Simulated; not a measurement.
**CuPdS2 (NaFeO2 type): one cell under locks on the spin (series 3)**

Aim: hold or release the moments of CuPdS2 (NaFeO2 type) in several ways at one fixed cell, and compare the energies. Cell and atoms stay fixed. This structure was made by substitution into a known type, so it needn't be the compound's stable form.

Method: DFT LDA+U (U = 2 eV, J = 0.7 eV on Cu d, Pd d), plane waves, PAW.

1 further run of the same task is left out (it didn't finish). Runs told in other sessions of the task aren't counted.

### Step 1. The structure to begin with

It takes space group R-3m (No. 166, trigonal). Conventional cell: a = 3.636 Å, b = 3.636 Å, c = 19.801 Å, α = 90.00°, β = 90.00°, γ = 120.00°. Cu (site symmetry -3m) is surrounded by 6 S at 2.89 Å. Pd (site symmetry -3m) has 6 S at 2.48 Å in its first shell of neighbours. S (site symmetry 3m) has 3 Pd at 2.48 Å and 3 Cu at 2.89 Å in its first shell of neighbours.

As a file:

```
Cu Pd S
1.0
     1.81807    1.04967    6.60030
    -1.81807    1.04967    6.60030
     0.00000   -2.09933    6.60030
Cu Pd S
1 1 2
Direct
  0.50000 0.50000 0.50000
  0.00000 0.00000 0.00000
  0.26670 0.26670 0.26670
  0.73330 0.73330 0.73330
```

The runs: total moment locked, 2.70 μB per cell; total moment locked, 1.50 μB per cell; site moments held (series factor 0.3; the input gives the size); antiferromagnetic start, free; total moment held at first, then free, 1.50 μB per cell.

An earlier series on this cell reached its lowest free state from «ferromagnetic start, free, symmetry kept, no search», perhaps among other starts (it ended with site moments under 0.05 μB).

### Step 2. Total moment locked, 2.70 μB per cell

File input.yaml:

```yaml
crystal:
  lattice:
    - [1.81807353, 1.04966524, 6.60030067]
    - [-1.81807353, 1.04966524, 6.60030067]
    - [0.0, -2.09933048, 6.60030067]
  atoms:
    - { symbol: Cu, position: [0.5, 0.5, 0.5], spin: 0.9 }
    - { symbol: Pd, position: [0.0, 0.0, 0.0], spin: 1.8 }
    - { symbol: S, position: [0.2667, 0.2667, 0.2667] }
    - { symbol: S, position: [0.7333, 0.7333, 0.7333] }
basis:
  ecutwfc: 420
  ecutrho_ratio: 4
kpoints:
  mp_grid: { grid: [6, 6, 6] }
hamiltonian:
  xc: lda
  hubbard:
    sites:
      - { site: 0, l: d, u: 2.0, j: 0.7, starting_ns: [{ spin: up, occupation_matrix: s0up }, { spin: down, occupation_matrix: s0down }] }
      - { site: 1, l: d, u: 2.0, j: 0.7, starting_ns: [{ spin: up, occupation_matrix: s1up }, { spin: down, occupation_matrix: s1down }] }
    occupation_matrices:
      s0up:
        matrix:
          - [0.97, 0.0, 0.0, 0.0, 0.0]
          - [0.0, 0.97, 0.0, 0.0, 0.0]
          - [0.0, 0.0, 0.97, 0.0, 0.0]
          - [0.0, 0.0, 0.0, 0.97, 0.0]
          - [0.0, 0.0, 0.0, 0.0, 0.97]
      s0down:
        matrix:
          - [0.97, 0.0, 0.0, 0.0, 0.0]
          - [0.0, 0.19396, 0.0, 0.0, 0.36742]
          - [0.0, 0.0, 0.97, 0.0, 0.0]
          - [0.0, 0.0, 0.0, 0.97, 0.0]
          - [0.0, 0.36742, 0.0, 0.0, 0.79604]
      s1up:
        matrix:
          - [0.97, 0.0, 0.0, 0.0, 0.0]
          - [0.0, 0.97, 0.0, 0.0, 0.0]
          - [0.0, 0.0, 0.97, 0.0, 0.0]
          - [0.0, 0.0, 0.0, 0.97, 0.0]
          - [0.0, 0.0, 0.0, 0.0, 0.97]
      s1down:
        matrix:
          - [0.97, 0.0, 0.0, 0.0, 0.0]
          - [0.0, 0.35038, 0.0, 0.0, 0.45245]
          - [0.0, 0.0, 0.35038, 0.45245, 0.0]
          - [0.0, 0.0, 0.45245, 0.63962, 0.0]
          - [0.0, 0.45245, 0.0, 0.0, 0.63962]
    ns_hold: { iters: 8 }
scf:
  occupations: { method: gaussian, width: 0.05 }
  lower_state_search: "off"
  max_iter: 150
output:
  forces: true
  stress: true
  eigenvalues: true
  populations: true
  hubbard: { sites: [{ site: 0, l: d }, { site: 1, l: d }] }
magnetization:
  spin_polarized: true
  initial_magnetization: 2.7
  spin_locking: { lock_magnetization: hard }
```

The typed matrices put 0.97 on the chosen orbitals and 0.02 on the others, and are held for 8 cycles. The lock stays on to the end, so the result is a constrained state unless its moments die out.

Command:

```console
$ dft run input.yaml --threads 2 --pin off --max-ram 3072MiB --backend cpu --events-out ev --progress --plain --runs-dir out
```

Output, shortened:

```text
Warning: crystal.symmetry: narrowed to the stabiliser of the occupation matrices — unitary ops 12 → 4; lowered by the specified shell (site 0, l: d); largest admitted image defect 4.4e-16, smallest excluded 5.8e-1 — at a splitting's scale: the group the occupation matrices' own texture admits
Warning: output.stress: scf.convergence.dr2_threshold = 1e-7 eV (the SCF's general default) is looser than the 4e-10 eV advised for a printed stress (1e-10 eV for each atom of the cell: 4). What an SCF threshold leaves in a stress goes as its square root, and in the free energy as the [...]
Warning: RAYON_NUM_THREADS=2 ignored (pool sized by the plan → 2); use --threads N
[...]
Cu: projections on atomic orbitals take those of the free atom [Ne] 3s2 3p6 3d10 4s1, of charge +0.00 (hamiltonian.pseudopotentials.projection_atoms); the dataset's partial waves leave at most 2.0e-6 of an orbital's norm unspanned inside its sphere
[...]
WARN: hamiltonian.hubbard: on 1 of 4 specified blocks the occupation matrix of this SCF's result fails the test of the specified filling. At site 0 ↓ (sites count from 0 in the list of atoms of the cell that this SCF solves) the least filled combination of the orbitals specified full has [...]
  Cu0 d_3D: site group D3d (-3m)
  Cu0 d_3D up     Tr n = 4.9847  λ = 0.995 0.995 0.997 0.999 0.999  [2× xz 0.43 Eg(1.00) | 3× z2 0.33 Eg(0.67)]
  Cu0 d_3D dn     Tr n = 4.7993  λ = 0.912 0.912 0.990 0.993 0.993  [2× xz 0.36 Eg(1.00) | z2 1.00 A1g(1.00) | 2× xy 0.36 Eg(1.00)]
  specified occupation → Cu0 d_3D up: matrix, ‖Δ‖_F = 0.0604, Tr Δ = -0.1347, displaced = 0.0673, d_λ = 0.0604; orbital distance = 0.0000
  specified occupation → Cu0 d_3D dn: matrix, ‖Δ‖_F = 0.8959, Tr Δ = -0.8993, displaced = 0.5078, d_λ = 0.8946; orbital distance = 0.7180
  Pd1 d_4D: site group D3d (-3m)
  Pd1 d_4D up     Tr n = 4.8673  λ = 0.948 0.948 0.991 0.991 0.991  [2× yz 0.28 (Eg 0.99) Eg(1.00) | 3× z2 0.33 (T2g 0.99) Eg(0.67)]
  Pd1 d_4D dn     Tr n = 4.1277  λ = 0.639 0.639 0.942 0.954 0.954  [2× yz 0.33 (Eg 1.00) Eg(1.00) | z2 1.00 (T2g 1.00) A1g(1.00) | 2× x2-y2 0.33 (T2g 1.00) Eg(1.00)]
  specified occupation → Pd1 d_4D up: matrix, ‖Δ‖_F = 0.0475, Tr Δ = -0.0173, displaced = 0.0531, d_λ = 0.0475; orbital distance = 0.0000
  specified occupation → Pd1 d_4D dn: matrix, ‖Δ‖_F = 0.8762, Tr Δ = -1.1777, displaced = 0.6493, d_λ = 0.8762; orbital distance = 0.0041
  Tr n, λ and their labels are of the run-group-symmetrised matrices; stabiliser: 12 of 24 elements of G0×{1,Θ} (closed), max defect 1.7e-6 at τ = 4.9e-4
```

Run time: 38 s. Hardware: 2 threads of Arm Neoverse N1, shared host; peak memory 0.6 GiB.

Result: no gap, pressure -9.9 GPa, moments in spheres Cu 0.30; Pd 0.82; S 0.53 μB, largest force component 1.30 eV/Å, 4 symmetry operations imposed. The program reports that the typed filling wasn't kept.

How the shells are filled (orbitals counted by the eigenvalues of the occupation matrices):

| shell | channel | electrons | over 0.8 | 0.2 to 0.8 | under 0.2 |
| --- | --- | --- | --- | --- | --- |
| Cu 3d (atom 1) | up | 4.98 | 5 | 0 | 0 |
| Cu 3d (atom 1) | down | 4.80 | 5 | 0 | 0 |
| Pd 4d (atom 2) | up | 4.87 | 5 | 0 | 0 |
| Pd 4d (atom 2) | down | 4.13 | 3 | 2 | 0 |

### Step 3. Total moment locked, 1.50 μB per cell

File input.yaml:

```yaml
crystal:
  lattice:
    - [1.81807353, 1.04966524, 6.60030067]
    - [-1.81807353, 1.04966524, 6.60030067]
    - [0.0, -2.09933048, 6.60030067]
  atoms:
    - { symbol: Cu, position: [0.5, 0.5, 0.5], spin: 0.5 }
    - { symbol: Pd, position: [0.0, 0.0, 0.0], spin: 1.0 }
    - { symbol: S, position: [0.2667, 0.2667, 0.2667] }
    - { symbol: S, position: [0.7333, 0.7333, 0.7333] }
basis:
  ecutwfc: 420
  ecutrho_ratio: 4
kpoints:
  mp_grid: { grid: [6, 6, 6] }
hamiltonian:
  xc: lda
  hubbard:
    sites:
      - { site: 0, l: d, u: 2.0, j: 0.7 }
      - { site: 1, l: d, u: 2.0, j: 0.7 }
scf:
  occupations: { method: gaussian, width: 0.05 }
  lower_state_search: "off"
  max_iter: 150
output:
  forces: true
  stress: true
  eigenvalues: true
  populations: true
  hubbard: { sites: [{ site: 0, l: d }, { site: 1, l: d }] }
magnetization:
  spin_polarized: true
  initial_magnetization: 1.5
  spin_locking: { lock_magnetization: hard }
```

The lock stays on to the end, so the result is a constrained state unless its moments die out.

Command:

```console
$ dft run input.yaml --threads 2 --pin off --max-ram 3072MiB --backend cpu --events-out ev --progress --plain --runs-dir out
```

Output:

```text
Warning: output.stress: scf.convergence.dr2_threshold = 1e-7 eV (the SCF's general default) is looser than the 4e-10 eV advised for a printed stress (1e-10 eV for each atom of the cell: 4). What an SCF threshold leaves in a stress goes as its square root, and in the free energy as the threshold itself, and one threshold admits the most on a small cell: of the crystals measured, under no hybrid functional and no lock of the moments, on runs that ended without the residual-converged pass, on stresses that held no estimate of that error, the worst erred by over 100 MPa in a component at 1e-7 eV an atom and by under 5 at 1e-10. Set scf.convergence.dr2_threshold to 4e-10 eV or tighter. The threshold is an SCF's pass mark: one that does not reach it within its budget of iterations ends unconverged, or closes short of it on a stop that the run arms, and scf.convergence.dr2_threshold's page says what that costs each kind of run
Warning: RAYON_NUM_THREADS=2 ignored (pool sized by the plan → 2); use --threads N
basis.fft_grid_basis auto: the FFT boxes are laid along the combinations [[1, 0, -1], [0, 1, -1], [0, 0, 1]] of the cell's own vectors, 3.636, 3.636 and 6.926 Å long. The dense box has 25×25×48 points. Along the cell's own vectors, as sized, it would have 48×48×48, 3.69 times as many. Of the 12 symmetry operations that the crystal satisfies within crystal.symmetry.tolerance (time reversal apart; of a slab, those that keep its plane) the dense box along the cell's own vectors carries 12, and the one as laid loses 8 of those. basis.fft_grid_basis: typed keeps the cell's own vectors: state it where this run's energies or levels are differenced outside the engine with another run's, or held beside a run that keeps those vectors.
Cu: projections on atomic orbitals take those of the free atom [Ne] 3s2 3p6 3d10 4s1, of charge +0.00 (hamiltonian.pseudopotentials.projection_atoms); the dataset's partial waves leave at most 2.0e-6 of an orbital's norm unspanned inside its sphere
Pd: projections on atomic orbitals take those of the free atom [Ar 3d10] 4s2 4p6 4d10, of charge +0.00 (hamiltonian.pseudopotentials.projection_atoms); the dataset's partial waves leave at most 1.0e-5 of an orbital's norm unspanned inside its sphere
S: projections on atomic orbitals take those of the free atom [Ne] 3s2 3p4, of charge +0.00 (hamiltonian.pseudopotentials.projection_atoms); the dataset's partial waves leave at most 1.6e-7 of an orbital's norm unspanned inside its sphere
Engine: dft, aarch64-unknown-linux-gnu
Pseudopotentials: kind: paw
Pseudopotential: Cu, paw, valence charge 19, recommended cutoff 420 eV (normal), Cu.paw
Pseudopotential: Pd, paw, valence charge 18, recommended cutoff 420 eV (normal), Pd.paw
Pseudopotential: S, paw, valence charge 6, recommended cutoff 420 eV (normal), S.paw
Functional definition: SPW92
  exchange = slater_x
  correlation = pw_c
Crystal: 4 atoms, lattice volume = 75.575 Å³
Basis set: ecut = 420 eV, 1457 PW (Γ), FFT grids on a1−a3, a2−a3, a3
Bands: 31, of which v1, the nominal top of the filled ones, is band 25 counted from 1 (24 counted from 0)
Symmetry: 12 space group operations
Space group: R-3m (ITA 166), of the structure as read, at distance tolerance 4.2e-5 Å
Magnetic group: BNS 166.97 (UNI 1327), of the structure as read, at distance tolerance 4.2e-5 Å
k-points: 32 of 216
Non-local potential: Cu, projectors of the file, l = 0: 3, l = 1: 2, l = 2: 3, l = 3: 1
Non-local potential: Pd, projectors of the file, l = 0: 2, l = 1: 2, l = 2: 2, l = 3: 1
Non-local potential: S, projectors of the file, l = 0: 2, l = 1: 2, l = 2: 2
PAW form: soft (Blöchl's): semilocal exchange-correlation on the pseudo side does not see the compensation charge
PAW frozen core: Cu, regenerated for the run's functional, and the local potential with it (the file was generated under x = pbe(κ = 0.804, μ = 0.2195149727645171), c = pbe(β = 0.06672455060314922))
PAW frozen core: Pd, regenerated for the run's functional, and the local potential with it (the file was generated under x = pbe(κ = 0.804, μ = 0.2195149727645171), c = pbe(β = 0.06672455060314922))
PAW frozen core: S, regenerated for the run's functional, and the local potential with it (the file was generated under x = pbe(κ = 0.804, μ = 0.2195149727645171), c = pbe(β = 0.06672455060314922))
PAW one-centre angular grid: Cu, 590 points (default); XC on 64 Gauss nodes
PAW one-centre angular grid: Pd, 590 points (default); XC on 64 Gauss nodes
PAW one-centre angular grid: S, 110 points (default); XC on 64 Gauss nodes
Initial density: superposition of atomic densities (chi_scale 0.1, normalization cell, long waves kept (reshape's long-wave potential 0.27 eV rms))
Starting moments: Σ|m| = 1.5 μB on 2 of 4 sites
Initial wavefunctions: pseudopotential atomic-orbital guess
Functional: x = slater, c = lda
SCF iter   1: F=—  HF=-15147.134054 eV  |F-HF|=—  |Δ(HF+E_count)|=         —  Δρ=1.29e-1 (↑1.20e-1 ↓1.29e-1)  dr2=9.79e1  dr2_m=5.37e-1  M=1.500 μB ∫|m|=1.501 μB  β_m=0.30  ethr=3.10e-3  ⟨swp⟩=5.8  Hψ=7751  notcnv=0
preconditioner: auto → Kerker (q_TF=auto, 2.538 Å⁻¹)  [metal: Δε(μ)=0.014 eV  Ē_g=8.553 eV  σ=0.050 eV  W_gap=0.16  n_scr=22 (ndim 8)  ℏωp=24.5 eV  f_vac=0.007  D(μ)=6.39/eV (n_scr^D=68)]
spin=Collinear: Kerker preconditioning applied to the charge; magnetization (m = ρ↑ − ρ↓) channel mixes plain (no charge-response kernel on spin).
SCF iter   2: F=—  HF=-15137.976140 eV  |F-HF|=—  |Δ(HF+E_count)|=    9.16e0  Δρ=3.36e-2 (↑3.36e-2 ↓2.83e-2)  dr2=3.29e0  dr2_m=3.09e-1  M=1.500 μB ∫|m|=1.500 μB  β_m=0.32  ethr=3.10e-3  ⟨swp⟩=3.4  Hψ=4868  notcnv=0  defer=96
SCF iter   3: F=—  HF=-15137.755961 eV  |F-HF|=—  |Δ(HF+E_count)|=   2.20e-1  Δρ=2.48e-2 (↑1.82e-2 ↓2.48e-2)  dr2=1.34e0  dr2_m=1.86e-1  M=1.500 μB ∫|m|=1.500 μB  β_m=0.51  ethr=3.10e-3  ⟨swp⟩=2.0  Hψ=2921  notcnv=0  defer=114
SCF iter   4: F=—  HF=-15137.812569 eV  |F-HF|=—  |Δ(HF+E_count)|=   5.66e-2  Δρ=2.65e-2 (↑1.86e-2 ↓2.65e-2)  dr2=9.45e-1  dr2_m=2.14e-2  M=1.500 μB ∫|m|=1.500 μB  β_m=0.40  ethr=2.73e-3  ⟨swp⟩=2.5  Hψ=3222  notcnv=0  defer=121
SCF iter   5: F=—  HF=-15137.662726 eV  |F-HF|=—  |Δ(HF+E_count)|=   1.50e-1  Δρ=4.14e-3 (↑2.99e-3 ↓4.14e-3)  dr2=9.12e-2  dr2_m=7.83e-4  M=1.500 μB ∫|m|=1.500 μB  β_m=0.46  ethr=1.93e-3  ⟨swp⟩=2.0  Hψ=3235  notcnv=0  defer=122
SCF iter   6: F=—  HF=-15137.647441 eV  |F-HF|=—  |Δ(HF+E_count)|=   1.53e-2  Δρ=2.15e-3 (↑1.46e-3 ↓2.15e-3)  dr2=2.57e-2  dr2_m=3.54e-4  M=1.500 μB ∫|m|=1.500 μB  β_m=0.61  ethr=1.86e-4  ⟨swp⟩=2.5  Hψ=2951  notcnv=0  defer=122
SCF iter   7: F=—  HF=-15137.642488 eV  |F-HF|=—  |Δ(HF+E_count)|=   4.95e-3  Δρ=1.30e-3 (↑1.30e-3 ↓1.16e-3)  dr2=7.58e-3  dr2_m=7.95e-5  M=1.500 μB ∫|m|=1.500 μB  β_m=0.72  ethr=5.25e-5  ⟨swp⟩=2.3  Hψ=2682  notcnv=0  defer=122
SCF iter   8: F=—  HF=-15137.641783 eV  |F-HF|=—  |Δ(HF+E_count)|=   7.05e-4  Δρ=3.96e-4 (↑2.74e-4 ↓3.96e-4)  dr2=6.39e-4  dr2_m=1.16e-5  M=1.500 μB ∫|m|=1.500 μB  β_m=0.77  ethr=1.55e-5  ⟨swp⟩=1.9  Hψ=2107  notcnv=0  defer=122
SCF iter   9: F=—  HF=-15137.641702 eV  |F-HF|=—  |Δ(HF+E_count)|=   8.16e-5  Δρ=2.90e-4 (↑1.11e-4 ↓2.90e-4)  dr2=6.79e-5  dr2_m=7.69e-6  M=1.500 μB ∫|m|=1.500 μB  β_m=0.89  ethr=1.30e-6  ⟨swp⟩=2.0  Hψ=2548  notcnv=0  defer=122
SCF iter  10: F=—  HF=-15137.641722 eV  |F-HF|=—  |Δ(HF+E_count)|=   2.04e-5  Δρ=1.70e-4 (↑4.50e-5 ↓1.70e-4)  dr2=4.01e-5  dr2_m=3.16e-6  M=1.500 μB ∫|m|=1.500 μB  β_m=0.83  ethr=1.39e-7  ⟨swp⟩=1.3  Hψ=2281  notcnv=0  defer=122
SCF iter  11: F=—  HF=-15137.641718 eV  |F-HF|=—  |Δ(HF+E_count)|=   3.81e-6  Δρ=2.47e-5 (↑1.03e-5 ↓2.47e-5)  dr2=1.12e-6  dr2_m=1.23e-7  M=1.500 μB ∫|m|=1.500 μB  β_m=0.91  ethr=8.17e-8  ⟨swp⟩=1.9  Hψ=2029  notcnv=0  defer=122
SCF iter  12: F=—  HF=-15137.641718 eV  |F-HF|=—  |Δ(HF+E_count)|=   8.06e-8  Δρ=8.51e-6 (↑3.81e-6 ↓8.51e-6)  dr2=1.31e-7  dr2_m=6.60e-9  M=1.500 μB ∫|m|=1.500 μB  β_m=0.96  ethr=2.28e-9  ⟨swp⟩=2.0  Hψ=2357  notcnv=0  defer=122
SCF iter  13: F=-15137.641718 eV  HF=-15137.641718 eV  |F-HF|=2.81e-9  |Δ(HF+E_count)|=   1.35e-8  Δρ=2.18e-6 (↑1.05e-6 ↓2.18e-6)  dr2=5.61e-9  dr2_m=4.55e-10  M=1.500 μB ∫|m|=1.500 μB  ethr=2.04e-10  ⟨swp⟩=9.8  Hψ=7907  notcnv=0
SCF 1 converged in 13 iterations: F = -15137.641718 eV  dr2 = 5.61e-9
SCF converged after 13 iterations
Stability checked in part: among states of this total moment the steps that led to this state did not find it unstable. No probe was made; neither looks for a lower state of another moment (fixed_total_moment; see scf.lower_state_search)
Magnetization: 1.5000 μB (25.2500 up, 23.7500 down)
Absolute magnetization: 1.5000 μB (∫|ρ↑−ρ↓|, with the PAW one-centre terms)
Spin contamination: 0.0034 ħ² per cell (⟨S²⟩ above its minimum at these occupations)
Per-site moments (μB) at R_I (Å): [(0.1645917460773812, 1.190586763552945), (0.49558768410872656, 1.022800808534514), (0.2625735724513473, 1.0228008085345142), (0.2625735724513474, 1.022800808534514)]
Free energy (F): -15137.641718 eV
Harris-Foulkes:  -15137.641718 eV  (|F-HF|=2.81e-9)
Internal energy: -15137.638113 eV  (E = F + TS)
E sigma→0 (E₀):  -15137.639915 eV
Entropy (-TS):   -0.003605 eV (-0.901 meV/atom)
Fermi energy:    8.704375 (↑ 9.279972, ↓ 8.128778) eV
--- Per-component energies (eV) ---
  E_band       = -799.671606
  E_kinetic    = 1019.463765
  E_local      = -8272.452536  (includes V_loc(G=0)·N_el)
  E_nonlocal   = 693.214229
  E_hartree    = 3542.871866
  E_xc         = -441.887736
  E_vxc        = -492.744609  (∫ρ·V_xc dr)
  E_hubbard    = 0.582394  (on-site DFT+U / exact-exchange correction)
  E_vhub       = -11.065838  (the Hubbard potential's part of the band-sum identity)
  E_paw        = -6368.051159  (= ΣΔE_a)
  E_vpaw       = -821.826149  (= ΣTr[D̂ρ^β])
  E_aug_tail   = 0.000414  (compensation charges beyond the density's cutoff)
  E_ewald      = -5312.816139
  E_core_change = 1.436789  (= ΣΔE_core)
  E_smearing   = -0.003605  (= −TS)
  E_closure    = 0.000000  (closes the sum)
  Σ components = -15137.641718   (vs F -15137.641718, Δ=0.00e0)
--- DFT+U+J on-site energies (Liechtenstein; fll double counting; per corrected site; eV) ---
  site 0 (l=d): U=2.0000  J=0.7000  Tr N=9.8383  E_int=73.558262  E_dc=73.456951  E_U=0.101311
  site 1 (l=d): U=2.0000  J=0.7000  Tr N=8.9781  E_int=61.109525  E_dc=60.628442  E_U=0.481083
--- Forces (eV/Å), atoms counted from 1 ---
  atom   1  Cu     0.00000000     0.00000000     0.00000000
  atom   2  Pd    -0.00000000    -0.00000000     0.00000000
  atom   3  S      0.00000000    -0.00000000    -0.66142141
  atom   4  S      0.00000000     0.00000000     0.66142141
  max |Σ_I F_I| component: 1.05e-30 eV/Å
--- Stress (GPa, compression-positive) ---
      -12.389713       0.000000      -0.000000
        0.000000     -12.389713      -0.000000
        0.000000      -0.000000     -14.848961
  P = ⅓ Tr σ = -13.2095 GPa (-132.095 kbar)
--- Band table (eV; the first three rows and the last of 64) ---
  k-point 0 ↑: bands = ["-101.4718", "-75.7781", "-59.3459", "-59.3161", "-59.3161", "-41.5763", "-41.5763", "-41.5377", "-5.1002", "-3.7304", "2.5441", "3.4379", "3.4379", "5.3907", "5.3907", "6.0234", "6.6512", "6.6512", "6.8597", "6.8597", "6.8835", "7.1578", "7.7764", "7.7764", "10.0871", "10.1451", "10.1451", "13.4730", "16.0398", "16.0398", "16.3505"]
  k-point 1 ↑: bands = ["-101.4718", "-75.7779", "-59.3459", "-59.3163", "-59.3161", "-41.5796", "-41.5771", "-41.5373", "-4.8473", "-3.7250", "2.8852", "3.3945", "3.5645", "4.9346", "5.2508", "6.0091", "6.3222", "6.6354", "6.7656", "6.8557", "6.8613", "7.0819", "7.8372", "7.8744", "8.7588", "9.8141", "11.1483", "14.3316", "15.4237", "16.8295", "16.8338"]
  k-point 2 ↑: bands = ["-101.4718", "-75.7776", "-59.3459", "-59.3166", "-59.3162", "-41.5861", "-41.5788", "-41.5364", "-4.2589", "-3.7096", "3.1577", "3.7041", "3.7287", "4.0287", "5.3165", "5.6503", "6.0304", "6.4357", "6.6794", "6.7475", "6.9599", "7.0121", "7.2782", "7.6390", "8.6413", "9.5391", "11.9458", "13.5754", "14.1308", "15.4856", "17.3515"]
  k-point 31 ↓: bands = ["-101.3655", "-75.3792", "-59.2331", "-59.2142", "-59.2142", "-41.1783", "-41.1783", "-41.1293", "-4.6994", "-3.5848", "3.5303", "4.0438", "4.0438", "5.1580", "5.6975", "5.6975", "6.6581", "6.6581", "6.8823", "6.9411", "6.9411", "7.1814", "8.4369", "8.4369", "10.4245", "10.4245", "12.0927", "13.8348", "14.2728", "17.1660", "17.1660"]
Occupation matrices written to <dir>
--- Löwdin populations: 4 sites ---
  site symbol       q [e]    m [muB]
     0     Cu     18.5206     0.1672
     1     Pd     16.9815     0.4518
     2      S      6.5844     0.4151
     3      S      6.5844     0.4151
  spilling = 0.006715 (of n_electrons = 49.000000)
--- Occupation matrices: 2 shells (run DFT+U table (all-electron-ortho-atomic); ε = 1.26e-3) ---
  Cu0 d_3D: site group D3d (-3m)
  Cu0 d_3D up     Tr n = 4.9570  λ = 0.982 0.982 0.996 0.998 0.998  [2× xz 0.42 Eg(1.00) | z2 1.00 A1g(1.00) | 2× x2-y2 0.42 Eg(1.00)]
  Cu0 d_3D dn     Tr n = 4.8813  λ = 0.951 0.951 0.990 0.994 0.994  [2× xz 0.36 Eg(1.00) | z2 1.00 A1g(1.00) | 2× x2-y2 0.36 Eg(1.00)]
  Pd1 d_4D: site group D3d (-3m)
  Pd1 d_4D up     Tr n = 4.7158  λ = 0.875 0.875 0.988 0.988 0.989  [2× xz 0.31 (Eg 1.00) Eg(1.00) | 3× z2 0.33 (T2g 1.00) Eg(0.67)]
  Pd1 d_4D dn     Tr n = 4.2623  λ = 0.664 0.664 0.977 0.977 0.980  [2× xz 0.33 (Eg 1.00) Eg(1.00) | 2× x2-y2 0.33 (T2g 1.00) Eg(1.00) | z2 1.00 (T2g 1.00) A1g(1.00)]
  Tr n, λ and their labels are of the run-group-symmetrised matrices; stabiliser: 12 of 24 elements of G0×{1,Θ} (closed), max defect 1.7e-15 at τ = 2.7e-4
```

Run time: 13 s. Hardware: 2 threads of Arm Neoverse N1, shared host; peak memory 0.46 GiB.

End state: no gap, pressure -13.2 GPa, moments in spheres Cu 0.16; Pd 0.50; S 0.26 μB, largest force component 0.66 eV/Å, 12 symmetry operations imposed.

How the shells are filled (orbitals counted by the eigenvalues of the occupation matrices):

```csv
shell,channel,electrons,over 0.8,0.2 to 0.8,under 0.2
Cu 3d (atom 1),up,4.96,5,0,0
Cu 3d (atom 1),down,4.88,5,0,0
Pd 4d (atom 2),up,4.72,5,0,0
Pd 4d (atom 2),down,4.26,3,2,0
```

(Continued in part 2 of 4.)
